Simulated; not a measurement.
# Sn2S3: a trial structure relaxed, part 3 of 4

Where does Sn2S3 go from the start given, Ga3Ni2 type (P-3m1, No. 164)?

DFT PBE, scalar-relativistic, plane waves, PAW. Earlier steps stand in the parts before.

### Step 4. Relaxing cell and atoms (candidate A)

File input.yaml:

```yaml
crystal:
  lattice:
    - [3.9194968828, 0.0, 0.0]
    - [-1.9597484414, 3.3943838706, 0.0]
    - [0.0, 0.0, 9.2744901496]
  atoms:
    - { symbol: Sn, position: [0.3333333333, 0.6666666667, 0.1851198041] }
    - { symbol: Sn, position: [0.6666666667, 0.3333333333, 0.8148801959] }
    - { symbol: S, position: [0.0, 0.0, 0.0] }
    - { symbol: S, position: [0.3333333333, 0.6666666667, 0.6683256047] }
    - { symbol: S, position: [0.6666666667, 0.3333333333, 0.3316743953] }
basis:
  ecutwfc: 420
kpoints:
  mp_grid: { grid: [12, 12, 4] }
hamiltonian:
  xc: pbe
scf:
  occupations: { method: gaussian, width: 0.1 }
output:
  forces: true
  stress: true
  eigenvalues: true
relax:
  adjacent_minimum: "off"
  f_tol: 0.01
  max_steps: 80
  cell: { stress_tol: 0.05 }
```

Run with:

```console
$ dft run input.yaml --threads 1 --pin off --max-ram 2560MiB --backend cpu --events-out ev --progress --plain --runs-dir out
```

What it wrote:

```text
Warning: RAYON_NUM_THREADS=1 ignored (pool sized by the plan → 1); use --threads N
Engine: dft, aarch64-unknown-linux-gnu
Pseudopotentials: kind: paw
Pseudopotential: Sn, paw, valence charge 14, recommended cutoff 420 eV (normal), Sn.paw
Pseudopotential: S, paw, valence charge 6, recommended cutoff 420 eV (normal), S.paw
Functional definition: PBE
  parameter kappa = 0.804
  parameter beta = 0.06672455060314922
  exchange = pbe_x(kappa = kappa, mu = beta*pi^2/3)
  correlation = pbe_c(beta = beta)
Crystal: 5 atoms, lattice volume = 123.390 Å³
Basis set: ecut = 420 eV, 2419 PW (Γ), exchange–correlation on 54×54×128 points (8 copies of the dense FFT grid, shifted against one another)
Bands: 28, of which v1, the nominal top of the filled ones, is band 23 counted from 1 (22 counted from 0)
Symmetry: 12 space group operations
Space group: P-3m1 (ITA 164), of the structure as read, at distance tolerance 5.0e-5 Å
k-points: 69 of 576
Non-local potential: Sn, projectors of the file, l = 0: 2, l = 1: 2, l = 2: 2, l = 3: 2
Non-local potential: S, projectors of the file, l = 0: 2, l = 1: 2, l = 2: 2
PAW form: soft (Blöchl's): semilocal exchange-correlation on the pseudo side does not see the compensation charge
PAW one-centre angular grid: Sn, 590 points (default); XC on 64 Gauss nodes
PAW one-centre angular grid: S, 110 points (default); XC on 64 Gauss nodes
Initial density: superposition of atomic densities (neutral atoms: chi_scale 0, normalization atom), corrected by the library's trained network
Initial wavefunctions: pseudopotential atomic-orbital guess
Functional: x = pbe(κ = 0.804, μ = 0.2195149727645171), c = pbe(β = 0.06672455060314922)
SCF iter   1: F=—  HF=-14756.405113 eV  |F-HF|=—  |Δ(HF+E_count)|=         —  Δρ=2.60e-3  dr2=1.79e-2  ethr=1.77e-3  ⟨swp⟩=6.9  Hψ=9087  notcnv=0
preconditioner: auto → LDOS  [metal: Δε(μ)=0.069 eV  Ē_g=15.616 eV  σ=0.100 eV  W_gap=0.37  n_scr=36 (ndim 8)  ℏωp=22.7 eV  f_vac=0.042  D(μ)=0.95/eV (n_scr^D=2)  β→1.0]
SCF iter   2: F=—  HF=-14756.402468 eV  |F-HF|=—  |Δ(HF+E_count)|=   2.64e-3  Δρ=1.43e-3  dr2=8.38e-3  ethr=3.89e-5  ⟨swp⟩=2.0  Hψ=4209  notcnv=0
SCF iter   3: F=—  HF=-14756.400958 eV  |F-HF|=—  |Δ(HF+E_count)|=   1.51e-3  Δρ=3.10e-4  dr2=3.74e-4  ethr=1.82e-5  ⟨swp⟩=2.0  Hψ=3485  notcnv=0
SCF iter   4: F=—  HF=-14756.400878 eV  |F-HF|=—  |Δ(HF+E_count)|=   8.06e-5  Δρ=6.28e-5  dr2=6.75e-6  ethr=8.14e-7  ⟨swp⟩=2.0  Hψ=3518  notcnv=0
SCF iter   5: F=—  HF=-14756.400857 eV  |F-HF|=—  |Δ(HF+E_count)|=   2.11e-5  Δρ=1.62e-5  dr2=2.40e-7  ethr=1.47e-8  ⟨swp⟩=3.0  Hψ=3546  notcnv=0
SCF iter   6: F=-14756.400857 eV  HF=-14756.400857 eV  |F-HF|=4.16e-8  |Δ(HF+E_count)|=   2.33e-7  Δρ=5.30e-6  dr2=7.15e-8  ethr=2.17e-10  ⟨swp⟩=6.9  Hψ=9269  notcnv=0
SCF 1 converged in 6 iterations: F = -14756.400857 eV  dr2 = 7.15e-8
relax step   1: F+E_penalty+E_count = -14756.40085679 eV  Δ(F+E_penalty+E_count) = +0.000e0 eV  max|allowed force component| = 5.793e-2 eV/Å  Δτ_max = 0.0000 Å  P = -0.122 GPa  Ω = 123.390 Å³  (6 SCF iters, dr2 threshold 1.00e-7 eV, accepted)
Crystal: 5 atoms, lattice volume = 125.143 Å³
Basis set: ecut = 420 eV, 2503 PW (Γ), exchange–correlation on 54×54×128 points (8 copies of the dense FFT grid, shifted against one another)
Initial density: handed on by an earlier stage of this run
Initial wavefunctions: those handed on with the density
iter 1 solved again at ethr=1.69e-5 eV; its pass at ethr=3.10e-3 eV (dr2=7.79e-3 eV) is discarded
SCF iter   1: F=—  HF=-14756.403806 eV  |F-HF|=—  |Δ(HF+E_count)|=         —  Δρ=3.23e-3  dr2=7.95e-3  ethr=1.69e-5  ⟨swp⟩=1.8  Hψ=11846  notcnv=0
preconditioner: auto → LDOS  [insulator: Δε(μ)=0.100 eV  Ē_g=15.654 eV  σ=0.100 eV  W_gap=0.50  n_scr=36 (ndim 8)  ℏωp=22.5 eV  f_vac=0.069  D(μ)=0.71/eV (n_scr^D=2)  ε∞_Penn≈3.1  β→1.0]
SCF iter   2: F=—  HF=-14756.404049 eV  |F-HF|=—  |Δ(HF+E_count)|=   2.42e-4  Δρ=1.48e-3  dr2=4.02e-3  ethr=1.69e-5  ⟨swp⟩=2.0  Hψ=3562  notcnv=0
SCF iter   3: F=—  HF=-14756.402665 eV  |F-HF|=—  |Δ(HF+E_count)|=   1.38e-3  Δρ=4.66e-4  dr2=5.01e-4  ethr=8.74e-6  ⟨swp⟩=2.0  Hψ=3524  notcnv=0
SCF iter   4: F=—  HF=-14756.402519 eV  |F-HF|=—  |Δ(HF+E_count)|=   1.47e-4  Δρ=9.49e-5  dr2=1.56e-5  ethr=1.09e-6  ⟨swp⟩=2.2  Hψ=3383  notcnv=0
SCF iter   5: F=—  HF=-14756.402450 eV  |F-HF|=—  |Δ(HF+E_count)|=   6.86e-5  Δρ=2.31e-5  dr2=2.70e-6  ethr=3.39e-8  ⟨swp⟩=2.0  Hψ=3521  notcnv=0
SCF iter   6: F=-14756.402450 eV  HF=-14756.402450 eV  |F-HF|=1.98e-8  |Δ(HF+E_count)|=   2.53e-7  Δρ=4.40e-6  dr2=1.56e-8  ethr=4.56e-10  ⟨swp⟩=5.2  Hψ=9395  notcnv=0
SCF 2 converged in 6 iterations: F = -14756.402450 eV  dr2 = 1.56e-8
relax step   2: F+E_penalty+E_count = -14756.40244996 eV  Δ(F+E_penalty+E_count) = -1.593e-3 eV  max|allowed force component| = 6.721e-2 eV/Å  Δτ_max = 0.0800 Å  P = +0.348 GPa  Ω = 125.143 Å³  energy of the carried Pulay correction = -3.484e-4 eV  (6 SCF iters, dr2 threshold 2.10e-7 eV, accepted)
Crystal: 5 atoms, lattice volume = 125.389 Å³
Basis set: ecut = 420 eV, 2491 PW (Γ), exchange–correlation on 54×54×128 points (8 copies of the dense FFT grid, shifted against one another)
iter 1 solved again at ethr=5.64e-7 eV; its pass at ethr=3.10e-3 eV (dr2=2.59e-4 eV) is discarded
SCF iter   1: F=—  HF=-14756.405447 eV  |F-HF|=—  |Δ(HF+E_count)|=         —  Δρ=5.67e-4  dr2=3.16e-4  ethr=5.64e-7  ⟨swp⟩=3.0  Hψ=11224  notcnv=0
preconditioner: auto → LDOS  [insulator: Δε(μ)=0.113 eV  Ē_g=15.642 eV  σ=0.100 eV  W_gap=0.56  n_scr=36 (ndim 8)  ℏωp=22.5 eV  f_vac=0.065  D(μ)=0.82/eV (n_scr^D=2)  ε∞_Penn≈3.1  β→1.0]
SCF iter   2: F=—  HF=-14756.405382 eV  |F-HF|=—  |Δ(HF+E_count)|=   6.51e-5  Δρ=2.76e-4  dr2=1.27e-4  ethr=5.64e-7  ⟨swp⟩=2.0  Hψ=3523  notcnv=0
SCF iter   3: F=—  HF=-14756.405339 eV  |F-HF|=—  |Δ(HF+E_count)|=   4.38e-5  Δρ=8.43e-5  dr2=1.75e-5  ethr=2.75e-7  ⟨swp⟩=2.0  Hψ=3527  notcnv=0
SCF iter   4: F=-14756.405333 eV  HF=-14756.405333 eV  |F-HF|=1.48e-7  |Δ(HF+E_count)|=   5.17e-6  Δρ=1.44e-5  dr2=2.62e-7  ethr=1.09e-9  ⟨swp⟩=5.3  Hψ=9978  notcnv=0
SCF 3 converged in 4 iterations: F = -14756.405333 eV  dr2 = 2.62e-7
relax step   3: F+E_penalty+E_count = -14756.40533319 eV  Δ(F+E_penalty+E_count) = -2.883e-3 eV  max|allowed force component| = 2.562e-2 eV/Å  Δτ_max = 0.0106 Å  P = +0.132 GPa  Ω = 125.389 Å³  energy of the carried Pulay correction = -3.968e-4 eV  (4 SCF iters, dr2 threshold 5.00e-7 eV, accepted)
Crystal: 5 atoms, lattice volume = 126.380 Å³
Basis set: ecut = 420 eV, 2515 PW (Γ), exchange–correlation on 54×54×128 points (8 copies of the dense FFT grid, shifted against one another)
iter 1 solved again at ethr=9.30e-7 eV; its pass at ethr=3.10e-3 eV (dr2=4.28e-4 eV) is discarded
SCF iter   1: F=—  HF=-14756.406692 eV  |F-HF|=—  |Δ(HF+E_count)|=         —  Δρ=7.87e-4  dr2=4.56e-4  ethr=9.30e-7  ⟨swp⟩=2.4  Hψ=11952  notcnv=0
preconditioner: auto → LDOS  [insulator: Δε(μ)=0.104 eV  Ē_g=15.633 eV  σ=0.100 eV  W_gap=0.52  n_scr=36 (ndim 8)  ℏωp=22.4 eV  f_vac=0.076  D(μ)=0.89/eV (n_scr^D=2)  ε∞_Penn≈3.1  β→1.0]
SCF iter   2: F=—  HF=-14756.406743 eV  |F-HF|=—  |Δ(HF+E_count)|=   5.09e-5  Δρ=2.95e-4  dr2=1.44e-4  ethr=9.30e-7  ⟨swp⟩=2.0  Hψ=3523  notcnv=0
SCF iter   3: F=—  HF=-14756.406622 eV  |F-HF|=—  |Δ(HF+E_count)|=   1.21e-4  Δρ=1.32e-4  dr2=3.61e-5  ethr=3.14e-7  ⟨swp⟩=2.0  Hψ=3526  notcnv=0
SCF iter   4: F=—  HF=-14756.406609 eV  |F-HF|=—  |Δ(HF+E_count)|=   1.24e-5  Δρ=3.63e-5  dr2=2.42e-6  ethr=7.86e-8  ⟨swp⟩=2.0  Hψ=3329  notcnv=0
SCF iter   5: F=-14756.406608 eV  HF=-14756.406608 eV  |F-HF|=1.27e-7  |Δ(HF+E_count)|=   8.46e-7  Δρ=6.38e-6  dr2=1.51e-7  ethr=5.95e-10  ⟨swp⟩=5.2  Hψ=9863  notcnv=0
SCF 4 converged in 5 iterations: F = -14756.406608 eV  dr2 = 1.51e-7
relax step   4: F+E_penalty+E_count = -14756.40660822 eV  Δ(F+E_penalty+E_count) = -1.275e-3 eV  max|allowed force component| = 1.399e-2 eV/Å  Δτ_max = 0.0165 Å  P = +0.027 GPa  Ω = 126.380 Å³  energy of the carried Pulay correction = -5.912e-4 eV  (5 SCF iters, dr2 threshold 2.74e-7 eV, accepted)
Crystal: 5 atoms, lattice volume = 127.445 Å³
Basis set: ecut = 420 eV, 2529 PW (Γ), exchange–correlation on 54×54×128 points (8 copies of the dense FFT grid, shifted against one another)
iter 1 solved again at ethr=1.90e-6 eV; its pass at ethr=3.10e-3 eV (dr2=8.74e-4 eV) is discarded
SCF iter   1: F=—  HF=-14756.407123 eV  |F-HF|=—  |Δ(HF+E_count)|=         —  Δρ=1.09e-3  dr2=8.55e-4  ethr=1.90e-6  ⟨swp⟩=2.1  Hψ=11883  notcnv=0
preconditioner: auto → LDOS  [metal: Δε(μ)=0.083 eV  Ē_g=15.632 eV  σ=0.100 eV  W_gap=0.41  n_scr=36 (ndim 8)  ℏωp=22.3 eV  f_vac=0.086  D(μ)=0.90/eV (n_scr^D=2)  β→1.0]
SCF iter   2: F=—  HF=-14756.407198 eV  |F-HF|=—  |Δ(HF+E_count)|=   7.48e-5  Δρ=4.66e-4  dr2=3.71e-4  ethr=1.86e-6  ⟨swp⟩=2.0  Hψ=3523  notcnv=0
SCF iter   3: F=—  HF=-14756.407071 eV  |F-HF|=—  |Δ(HF+E_count)|=   1.27e-4  Δρ=1.67e-4  dr2=5.58e-5  ethr=8.07e-7  ⟨swp⟩=2.0  Hψ=3525  notcnv=0
SCF iter   4: F=—  HF=-14756.406968 eV  |F-HF|=—  |Δ(HF+E_count)|=   1.02e-4  Δρ=3.68e-5  dr2=2.40e-6  ethr=1.21e-7  ⟨swp⟩=2.0  Hψ=3488  notcnv=0
SCF iter   5: F=—  HF=-14756.406965 eV  |F-HF|=—  |Δ(HF+E_count)|=   3.24e-6  Δρ=6.81e-6  dr2=2.13e-7  ethr=5.21e-9  ⟨swp⟩=2.0  Hψ=3515  notcnv=0
SCF iter   6: F=-14756.406965 eV  HF=-14756.406965 eV  |F-HF|=1.83e-9  |Δ(HF+E_count)|=   3.48e-8  Δρ=1.17e-6  dr2=1.08e-9  ethr=2.66e-11  ⟨swp⟩=5.1  Hψ=9603  notcnv=0
SCF 5 converged in 6 iterations: F = -14756.406965 eV  dr2 = 1.08e-9
relax step   5: F+E_penalty+E_count = -14756.40696511 eV  Δ(F+E_penalty+E_count) = -3.569e-4 eV  max|allowed force component| = 5.783e-3 eV/Å  Δτ_max = 0.0248 Å  P = +0.007 GPa  Ω = 127.445 Å³  energy of the carried Pulay correction = -7.985e-4 eV  (6 SCF iters, dr2 threshold 1.22e-8 eV, accepted)
Crystal: 5 atoms, lattice volume = 128.177 Å³
iter 1 solved again at ethr=1.10e-6 eV; its pass at ethr=3.10e-3 eV (dr2=5.06e-4 eV) is discarded
SCF iter   1: F=—  HF=-14756.407094 eV  |F-HF|=—  |Δ(HF+E_count)|=         —  Δρ=7.72e-4  dr2=4.40e-4  ethr=1.10e-6  ⟨swp⟩=3.1  Hψ=11065  notcnv=0
preconditioner: auto → LDOS  [metal: Δε(μ)=0.076 eV  Ē_g=15.633 eV  σ=0.100 eV  W_gap=0.37  n_scr=36 (ndim 8)  ℏωp=22.2 eV  f_vac=0.095  D(μ)=0.89/eV (n_scr^D=2)  β→1.0]
SCF iter   2: F=—  HF=-14756.407119 eV  |F-HF|=—  |Δ(HF+E_count)|=   2.50e-5  Δρ=3.34e-4  dr2=1.93e-4  ethr=9.56e-7  ⟨swp⟩=2.0  Hψ=3523  notcnv=0
SCF iter   3: F=—  HF=-14756.407051 eV  |F-HF|=—  |Δ(HF+E_count)|=   6.76e-5  Δρ=1.18e-4  dr2=2.80e-5  ethr=4.20e-7  ⟨swp⟩=2.0  Hψ=3524  notcnv=0
SCF iter   4: F=—  HF=-14756.406967 eV  |F-HF|=—  |Δ(HF+E_count)|=   8.41e-5  Δρ=2.45e-5  dr2=1.07e-6  ethr=6.08e-8  ⟨swp⟩=2.0  Hψ=3493  notcnv=0
SCF iter   5: F=—  HF=-14756.406968 eV  |F-HF|=—  |Δ(HF+E_count)|=   2.61e-7  Δρ=4.95e-6  dr2=1.23e-7  ethr=2.33e-9  ⟨swp⟩=2.0  Hψ=3519  notcnv=0
SCF iter   6: F=—  HF=-14756.406968 eV  |F-HF|=—  |Δ(HF+E_count)|=   1.98e-8  Δρ=8.94e-7  dr2=6.77e-10  ethr=2.66e-10  ⟨swp⟩=2.0  Hψ=2487  notcnv=0
SCF iter   7: F=-14756.406968 eV  HF=-14756.406968 eV  |F-HF|=2.73e-11  |Δ(HF+E_count)|=   1.02e-9  Δρ=1.60e-7  dr2=2.28e-11  ethr=1.00e-12  ⟨swp⟩=6.3  Hψ=8582  notcnv=0
SCF 6 converged in 7 iterations: F = -14756.406968 eV  dr2 = 2.28e-11
relax step   6: F+E_penalty+E_count = -14756.40696761 eV  Δ(F+E_penalty+E_count) = -2.492e-6 eV  max|allowed force component| = 1.295e-3 eV/Å  Δτ_max = 0.0180 Å  P = +0.006 GPa  Ω = 128.177 Å³  energy of the carried Pulay correction = -9.399e-4 eV  (7 SCF iters, accepted)
Basis set: ecut = 420 eV, 2529 PW (Γ), exchange–correlation on 54×54×144 points (8 copies of the dense FFT grid, shifted against one another)
Initial wavefunctions: pseudopotential atomic-orbital guess (no wavefunctions were taken with the density)
iter 1 solved again at ethr=2.74e-7 eV; its pass at ethr=3.10e-3 eV (dr2=1.26e-4 eV) is discarded
SCF iter   1: F=—  HF=-14756.408082 eV  |F-HF|=—  |Δ(HF+E_count)|=         —  Δρ=4.23e-5  dr2=3.34e-7  ethr=2.74e-7  ⟨swp⟩=3.0  Hψ=13634  notcnv=0
preconditioner: auto → LDOS  [metal: Δε(μ)=0.076 eV  Ē_g=15.635 eV  σ=0.100 eV  W_gap=0.37  n_scr=36 (ndim 8)  ℏωp=22.2 eV  f_vac=0.094  D(μ)=0.89/eV (n_scr^D=2)  β→1.0]
SCF iter   2: F=—  HF=-14756.408069 eV  |F-HF|=—  |Δ(HF+E_count)|=   1.29e-5  Δρ=1.39e-5  dr2=1.61e-7  ethr=7.26e-10  ⟨swp⟩=2.4  Hψ=3572  notcnv=0
SCF iter   3: F=—  HF=-14756.408069 eV  |F-HF|=—  |Δ(HF+E_count)|=   1.06e-7  Δρ=3.18e-6  dr2=1.26e-8  ethr=3.50e-10  ⟨swp⟩=2.0  Hψ=3520  notcnv=0
SCF iter   4: F=—  HF=-14756.408069 eV  |F-HF|=—  |Δ(HF+E_count)|=  6.53e-10  Δρ=6.70e-7  dr2=5.50e-10  ethr=2.73e-11  ⟨swp⟩=2.0  Hψ=3528  notcnv=0
SCF iter   5: F=—  HF=-14756.408069 eV  |F-HF|=—  |Δ(HF+E_count)|=  7.28e-12  Δρ=2.02e-7  dr2=7.95e-11  ethr=1.19e-12  ⟨swp⟩=2.0  Hψ=3534  notcnv=0
SCF iter   6: F=-14756.408069 eV  HF=-14756.408069 eV  |F-HF|=1.82e-12  |Δ(HF+E_count)|=  1.64e-11  Δρ=3.90e-8  dr2=1.39e-12  ethr=1.00e-12  ⟨swp⟩=5.8  Hψ=7420  notcnv=0
SCF 7 converged in 6 iterations: F = -14756.408069 eV  dr2 = 1.39e-12
relax step   7: F+E_penalty+E_count = -14756.40806918 eV  Δ(F+E_penalty+E_count) = -1.102e-3 eV  max|allowed force component| = 1.146e-3 eV/Å  Δτ_max = 0.0000 Å  P = +0.008 GPa  Ω = 128.177 Å³  stress off target by 8.24e-3 GPa  SCF on the basis re-selected at this cell (its energy is not comparable with the rows above)  (6 SCF iters)
basis re-selected at this cell: Δ(F+E_penalty+E_count) = -1.102e-3 eV, ΔP = +0.002 GPa vs the last step (what re-selecting the basis moved, of the pressure what is left beyond the Pulay correction that the steps carried, after the strain that the cell walked since its last selection, with what the two solves' SCF thresholds leave and, on support functions, any second-order correction that the steps lacked; it is no measure of the basis error at this ecutwfc). The dense FFT grid was sized anew with the basis: this SCF ran on 27×27×72 points, the steps before it on 27×27×64, so part of this shift can come from that change (see relax.cell in the input reference). This SCF's stress stands 8.24e-3 GPa from its target on what of the cell is left free (relax.cell.stress_tol is 5.00e-2 GPa) and its largest allowed force component is 1.15e-3 eV/Å (relax.f_tol is 1.00e-2 eV/Å): within both
SCF converged after 6 iterations
Free energy (F): -14756.408069 eV
Harris-Foulkes:  -14756.408069 eV  (|F-HF|=1.82e-12)
Internal energy: -14756.403627 eV  (E = F + TS)
E sigma→0 (E₀):  -14756.405848 eV
Entropy (-TS):   -0.004442 eV (-0.888 meV/atom)
Fermi energy:    7.009524 eV
--- Per-component energies (eV) ---
  E_band       = -272.970364
  E_kinetic    = 689.748293
  E_local      = -3448.003422  (includes V_loc(G=0)·N_el)
  E_nonlocal   = 22.305274
  E_hartree    = 1821.378739
  E_xc         = -1054.357405
  E_vxc        = -451.636773  (∫ρ·V_xc dr)
  E_paw        = -10075.416103  (= ΣΔE_a)
  E_vpaw       = -728.141191  (= ΣTr[D̂ρ^β])
  E_aug_tail   = 0.000004  (compensation charges beyond the density's cutoff)
  E_ewald      = -2712.059007
  E_smearing   = -0.004442  (= −TS)
  E_closure    = -0.000000  (closes the sum)
  Σ components = -14756.408069   (vs F -14756.408069, Δ=0.00e0)
--- Forces (eV/Å), atoms counted from 1 ---
  atom   1  Sn     0.00000000    -0.00000000    -0.00112597
  atom   2  Sn     0.00000000     0.00000000     0.00112597
  atom   3  S      0.00000000     0.00000000     0.00000000
  atom   4  S     -0.00000000    -0.00000000     0.00114573
  atom   5  S     -0.00000000     0.00000000    -0.00114573
  max |Σ_I F_I| component: 1.97e-31 eV/Å
--- Stress (GPa, compression-positive) ---
        0.008235       0.000000       0.000000
        0.000000       0.008235      -0.000000
        0.000000      -0.000000       0.006330
  P = ⅓ Tr σ = 0.0076 GPa (0.076 kbar)
--- Band table (eV; the first three rows and the last of 69) ---
  k-point 0: bands = ["-14.8950", "-14.8950", "-14.8896", "-14.8896", "-14.8743", "-14.8711", "-14.8621", "-14.8621", "-14.8536", "-14.8536", "-7.5398", "-6.6878", "-6.0858", "-0.3658", "1.5061", "4.4099", "4.4099", "4.7616", "4.7616", "4.8935", "4.8935", "5.0061", "5.8541", "7.4334", "8.0561", "9.5696", "9.5696", "10.4343"]
  k-point 1: bands = ["-14.8950", "-14.8950", "-14.8896", "-14.8896", "-14.8743", "-14.8711", "-14.8621", "-14.8621", "-14.8536", "-14.8536", "-7.5302", "-6.7272", "-6.0500", "-0.4296", "1.6391", "4.4072", "4.4072", "4.6692", "4.7798", "4.7798", "4.8775", "4.8775", "6.2416", "7.3110", "8.0497", "9.5592", "9.5592", "10.4830"]
  k-point 2: bands = ["-14.8950", "-14.8950", "-14.8896", "-14.8896", "-14.8743", "-14.8711", "-14.8621", "-14.8621", "-14.8536", "-14.8536", "-7.5202", "-6.7637", "-6.0174", "-0.4882", "1.7758", "4.4048", "4.4048", "4.4203", "4.8084", "4.8084", "4.8511", "4.8511", "6.6254", "7.0947", "8.0445", "9.5492", "9.5492", "10.5334"]
  k-point 68: bands = ["-14.9105", "-14.9105", "-14.9082", "-14.8817", "-14.8598", "-14.8598", "-14.8578", "-14.8538", "-14.8443", "-14.8443", "-5.9641", "-5.5359", "-5.5359", "-0.9556", "-0.9556", "1.4731", "2.1707", "2.1707", "2.7583", "4.0102", "4.0102", "4.4144", "7.0159", "7.0159", "10.1468", "10.9109", "10.9109", "11.7088"]
--- Relaxed structure (6 steps of the walk, 6 accepted, 1 SCFs on fresh bases) ---
  F+E_penalty+E_count = -14756.40806918 eV   max|allowed force component| = 1.146e-3 eV/Å   (the final SCF, on the basis selected at the relaxed cell)
  cell:  # Å, volume = 128.1770 Å³
    - [3.9091386797636574, 0.0, 0.0]
    - [-1.9545693398818287, 3.3854134035916887, 5.515145276772515e-33]
    - [0.0, 1.506905597401076e-32, 9.685397340599867]
  atoms:
    - { symbol: Sn, position: [0.3333333333333333, 0.6666666666666666, 0.17741722921457886] }
    - { symbol: Sn, position: [0.6666666666666666, 0.3333333333333333, 0.8225827707854212] }
    - { symbol: S, position: [-8.316221200419145e-35, -1.8912906512824816e-35, 2.0590230357872116e-84] }
    - { symbol: S, position: [0.3333333333333333, 0.6666666666666666, 0.6821985799470194] }
    - { symbol: S, position: [0.6666666666666666, 0.3333333333333333, 0.3178014200529807] }
```

It took 97 s on 1 thread of Arm Neoverse V1, shared host; peak memory 0.5 GiB.

Relaxation path:

```
step  E - E(step 1) (eV/cell)  largest force component (eV/Å)  pressure (GPa)  volume (Å³)
   1                   0.0000                          0.0579           -0.12       123.39
   2                  -0.0016                          0.0672            0.35       125.14
   3                  -0.0045                          0.0256            0.13       125.39
   4                  -0.0058                          0.0140            0.03       126.38
   5                  -0.0061                          0.0058            0.01       127.45
   6                  -0.0061                          0.0013            0.01       128.18
   7                  -0.0072                          0.0011            0.01       128.18
```

Step 1 is the start. Step 7 repeats the geometry before it on a plane-wave basis chosen anew for that cell, so its energy need not be comparable with the rows above.

|  | before | after | change |
| --- | --- | --- | --- |
| a (Å) | 3.919 | 3.909 | -0.3 % |
| b (Å) | 3.919 | 3.909 | -0.3 % |
| c (Å) | 9.274 | 9.685 | +4.4 % |
| volume (Å³/atom) | 24.68 | 25.64 | +3.9 % |
| shortest distance (Å) | 2.640 | 2.635 | -0.2 % |
| space group (0.01 Å) | P-3m1 | P-3m1 | same |

Forces and stress were held to the start's 12 operations: a distortion of lower symmetry was not tested.

(Part 3 of 4 ends here.)
